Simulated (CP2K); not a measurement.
# C2H6FIn (SMILES C[CH](F)[InH2]): PBE/TZV2P-MOLOPT-PBE-GTH (core potential)

Aim: the energy change on altering one bond length of C2H6FIn at PBE/TZV2P-MOLOPT-PBE-GTH (core potential), from 2 runs. 

Program for the calculation: CP2K 2026.2.

## (1) Starting point

C2H6FIn: 10 atoms, total charge 0, spin state singlet. As SMILES, `C[CH](F)[InH2]`. Geometry: relaxed at PBE0-D4/def2-TZVP.

Bond lengths: C1–C2 1.503 Å, C2–F3 1.414 Å, C2–In4 2.197 Å, C1–H5 1.095 Å, C1–H6 1.092 Å, C1–H7 1.094 Å, C2–H8 1.094 Å, In4–H9 1.729 Å, In4–H10 1.726 Å. Some angles: C1–C2–F3 108.7°, C1–C2–In4 116.7°, F3–C2–In4 102.3°, C1–C2–H8 110.5°, F3–C2–H8 105.8°, In4–C2–H8 111.9°, C2–C1–H5 111.0°, C2–C1–H6 111.9°, C2–C1–H7 109.8°, C2–In4–H9 117.1°.

## (2) A single-point energy at PBE/TZV2P-MOLOPT-PBE-GTH (core potential)

The input, run.inp:

```
&GLOBAL
  PROJECT run
  RUN_TYPE ENERGY
  PRINT_LEVEL MEDIUM
&END

&FORCE_EVAL
  METHOD Quickstep
  &DFT
    BASIS_SET_FILE_NAME BASIS_MOLOPT_UZH
    POTENTIAL_FILE_NAME POTENTIAL_UZH
    CHARGE 0
    MULTIPLICITY 1
    &QS
      METHOD GPW
      EPS_DEFAULT 1.0E-10
    &END
    &MGRID
      CUTOFF 400
      REL_CUTOFF 50
      NGRIDS 4
    &END
    &POISSON
      PERIODIC NONE
      POISSON_SOLVER MULTIPOLE
    &END
    &SCF
      SCF_GUESS ATOMIC
      EPS_SCF 1.0E-06
      MAX_SCF 40
      &OT ON
        MINIMIZER DIIS
        PRECONDITIONER FULL_SINGLE_INVERSE
      &END
      &OUTER_SCF
        EPS_SCF 1.0E-06
        MAX_SCF 8
      &END
    &END
    &XC
      &XC_FUNCTIONAL PBE
      &END
    &END
    # extra output
    &PRINT
      &MOMENTS
        PERIODIC F
        REFERENCE COM
        MAX_MOMENT 1
      &END
      &MO_CUBES
        NLUMO 5
        NHOMO -1
        WRITE_CUBE F
      &END
      &HIRSHFELD OFF
      &END
    &END
  &END
  &SUBSYS
    &CELL
      ABC [angstrom] 10.7 12.4 10.1
      PERIODIC NONE
    &END
    &COORD
      UNIT bohr
      C     -0.2660734     2.3689607    -1.0869705
      C      1.1977084     0.3401507     0.2592704
      F      1.6444397     1.1283555     2.7737400
      In    -0.7279225    -3.2985170     0.8008659
      H      0.7394498     4.1772396    -1.0232867
      H     -2.1389810     2.6410812    -0.2628609
      H     -0.5138165     1.8506088    -3.0738285
      H      3.0636240     0.1041239    -0.5967755
      H     -3.9304414    -3.2053535     1.4412941
      H      0.9318240    -6.1066500     0.7683626
    &END
    &TOPOLOGY
      &CENTER_COORDINATES
      &END
    &END
    &KIND C
      BASIS_SET TZV2P-MOLOPT-PBE-GTH-q4
      POTENTIAL GTH-PBE-q4
    &END
    &KIND F
      BASIS_SET TZV2P-MOLOPT-PBE-GTH-q7
      POTENTIAL GTH-PBE-q7
    &END
    &KIND In
      BASIS_SET TZV2P-MOLOPT-PBE-GTH-q13
      POTENTIAL GTH-PBE-q13
    &END
    &KIND H
      BASIS_SET TZV2P-MOLOPT-PBE-GTH-q1
      POTENTIAL GTH-PBE-q1
    &END
  &END
&END
```

Command:

```sh
OMP_NUM_THREADS=1 cp2k.psmp run.inp > run.out
```

Log:

```text
CP2K| version string:                                       CP2K version 2026.2
[...]
 GLOBAL| Method name                                                        CP2K
[...]
 GLOBAL| Run type                                                         ENERGY
[...]
 DFT| Spin restricted Kohn-Sham (RKS) calculation                            RKS
 DFT| Multiplicity                                                             1
[...]
 DFT| Charge                                                                   0
[...]
 FUNCTIONAL| PBE:
 QS| Method:                                                                 GPW
[...]
 QS| Density cutoff [a.u.]:                                                200.0
[...]
 QS| Relative density cutoff [a.u.]:                                        25.0
[...]
                             - Atoms:                                         10
[...]
                             - Spherical basis functions:                    212
[...]
 Number of electrons:                                                         34
[...]
     1 OT DIIS     0.80E-01    2.0     0.10816985       -92.1643458423 -9.22E+01
[...]
    32 OT DIIS     0.80E-01    2.2     0.00000077       -95.4074414313 -8.72E-10
  *** SCF run converged in    32 steps ***
[...]
  Overlap energy of the core charge distribution:               0.00000124130710
  Self energy of the core charge distribution:               -189.41679120998975
  Core Hamiltonian energy:                                     57.51680777448941
  Hartree energy:                                              54.16229545023438
  Exchange-correlation energy:                                -17.66975468735291
  Total energy:                                               -95.40744143131175
[...]
                     Mulliken Population Analysis
 #  Atom  Element  Kind  Atomic population                           Net charge
       1     C        1          3.847688                              0.152312
       2     C        1          3.585719                              0.414281
       3     F        2          7.400268                             -0.400268
       4     In       3         12.655491                              0.344509
       5     H        4          1.036715                             -0.036715
       6     H        4          1.074011                             -0.074011
       7     H        4          1.073572                             -0.073572
       8     H        4          1.082572                             -0.082572
       9     H        4          1.122458                             -0.122458
      10     H        4          1.121506                             -0.121506
 # Total charge                             34.000000                  0.000000
[...]
  Dipole moment [Debye]
    X= -0.6713422E-01 Y=  0.6815717E-01 Z= -0.1772182E+01  Total=      1.7747626
[...]
 HOMO - LUMO gap [eV] :    3.297110
 ENERGY| Total FORCE_EVAL ( QS ) energy [hartree]            -95.407441431311753
[...]
```

Wall time 73 s (1 thread of Arm Neoverse V1, shared host); peak memory 1 GiB.

## (3) The distorted shape

The input, molecule.inp:

```
&GLOBAL
   PROJECT molecule
   RUN_TYPE ENERGY
   PRINT_LEVEL MEDIUM
&END GLOBAL

&FORCE_EVAL
   METHOD Quickstep
   &DFT
      BASIS_SET_FILE_NAME BASIS_MOLOPT_UZH
      POTENTIAL_FILE_NAME POTENTIAL_UZH
      ! Quickstep
      &QS
         METHOD GPW
         EPS_DEFAULT 1.0E-10
      &END QS
      ! plane-wave cutoff in Ry
      &MGRID
         CUTOFF 400
         REL_CUTOFF 50
         NGRIDS 4
      &END MGRID
      ! no periodic images
      &POISSON
         PERIODIC NONE
         POISSON_SOLVER MULTIPOLE
      &END POISSON
      ! SCF settings
      &SCF
         SCF_GUESS ATOMIC
         EPS_SCF 1.0E-06
         MAX_SCF 80
         ADDED_MOS 5
         &DIAGONALIZATION
            ALGORITHM STANDARD
         &END DIAGONALIZATION
         &MIXING
            METHOD BROYDEN_MIXING
            ALPHA 0.3
            NBUFFER 8
         &END MIXING
      &END SCF
      &XC
         &XC_FUNCTIONAL PBE
         &END XC_FUNCTIONAL
      &END XC
      ! extra output
      &PRINT
         &MOMENTS
            PERIODIC F
            REFERENCE COM
            MAX_MOMENT 1
         &END MOMENTS
         &MO ON
            ENERGIES T
            OCCUPATION_NUMBERS T
            NDIGITS 6
            &EACH
               QS_SCF 0
            &END EACH
            ADD_LAST NUMERIC
         &END MO
         &HIRSHFELD OFF
         &END HIRSHFELD
      &END PRINT
   &END DFT
   &SUBSYS
      ! vacuum box
      &CELL
         ABC 10.7 13.3 10.7
         PERIODIC NONE
      &END CELL
      &COORD
         SCALED T
         C    0.45036047   0.66492850   0.42703121
         C    0.58066822   0.51962789   0.54687533
         F    0.60276168   0.55098880   0.67123047
         In   0.48543458   0.37485346   0.57366037
         H    0.50008944   0.73687586   0.43018075
         H    0.35773430   0.67575556   0.46778822
         H    0.43810813   0.64430444   0.32876953
         H    0.67294860   0.51023692   0.50453888
         H    0.32705140   0.37856023   0.60533327
         H    0.56751869   0.26312414   0.57205290
      &END COORD
      &KIND C
         BASIS_SET TZV2P-MOLOPT-PBE-GTH-q4
         POTENTIAL GTH-PBE-q4
      &END KIND
      &KIND F
         BASIS_SET TZV2P-MOLOPT-PBE-GTH-q7
         POTENTIAL GTH-PBE-q7
      &END KIND
      &KIND In
         BASIS_SET TZV2P-MOLOPT-PBE-GTH-q13
         POTENTIAL GTH-PBE-q13
      &END KIND
      &KIND H
         BASIS_SET TZV2P-MOLOPT-PBE-GTH-q1
         POTENTIAL GTH-PBE-q1
      &END KIND
   &END SUBSYS
&END FORCE_EVAL
```

Command:

```sh
OMP_NUM_THREADS=1 cp2k.psmp -i molecule.inp > molecule.out 2>&1
```

Log, cut to the lines that bear on the results:

```text
CP2K| version string:                                       CP2K version 2026.2
[...]
 GLOBAL| Method name                                                        CP2K
[...]
 GLOBAL| Run type                                                         ENERGY
[...]
 DFT| Spin restricted Kohn-Sham (RKS) calculation                            RKS
 DFT| Multiplicity                                                             1
[...]
 DFT| Charge                                                                   0
[...]
 FUNCTIONAL| PBE:
 QS| Method:                                                                 GPW
[...]
 QS| Density cutoff [a.u.]:                                                200.0
[...]
 QS| Relative density cutoff [a.u.]:                                        25.0
[...]
                             - Atoms:                                         10
[...]
                             - Spherical basis functions:                    212
[...]
 Number of electrons:                                                         34
[...]
     1 NoMix/Diag. 0.30E+00    2.4     1.31045373       -94.7458815956 -9.47E+01
[...]
    26 Broy./Diag. 0.30E+00    3.1     0.00000076       -95.2719090315 -2.81E-07
  *** SCF run converged in    26 steps ***
[...]
  Overlap energy of the core charge distribution:               0.00000122462183
  Self energy of the core charge distribution:               -189.41679120998975
  Core Hamiltonian energy:                                     57.01248123783377
  Hartree energy:                                              54.58942509352944
  Exchange-correlation energy:                                -17.45702537745782
  Total energy:                                               -95.27190903146254
[...]
                     Mulliken Population Analysis
 #  Atom  Element  Kind  Atomic population                           Net charge
       1     C        1          4.018993                             -0.018993
       2     C        1          3.864187                              0.135813
       3     F        2          7.329810                             -0.329810
       4     In       3         12.577047                              0.422953
[...]
  Dipole moment [Debye]
    X=  0.1741015E+00 Y= -0.8810548E+00 Z= -0.1041554E+01  Total=      1.3752829
 ENERGY| Total FORCE_EVAL ( QS ) energy [hartree]            -95.271909031462542
[...]
```

It took 81 s on 1 thread of Arm Neoverse V1, shared host; peak memory 2.1 GiB.

## (4) What came out

At PBE/TZV2P-MOLOPT-PBE-GTH (core potential):

```
                                                         quantity         value
                                        first shape: total energy  -95.40744 Eh
                                       first shape: dipole moment        1.77 D
                                         first shape: HOMO energy      -5.84 eV
                                         first shape: LUMO energy      -2.54 eV
                                       first shape: HOMO–LUMO gap       3.30 eV
                                    distorted shape: total energy  -95.27191 Eh
                                   distorted shape: dipole moment        1.38 D
                                     distorted shape: HOMO energy      -5.56 eV
                                     distorted shape: LUMO energy      -3.25 eV
                                   distorted shape: HOMO–LUMO gap       2.31 eV
energy change with the C1–C2 bond stretched from 1.503 to 2.706 Å      3.688 eV
```

With the C1–C2 bond stretched from 1.503 to 2.706 Å the energy rises by 3.69 eV (85 kcal/mol). The first shape isn't relaxed at this level, so the change isn't measured from a minimum. A restricted reference can't describe the breaking bond well at this length.
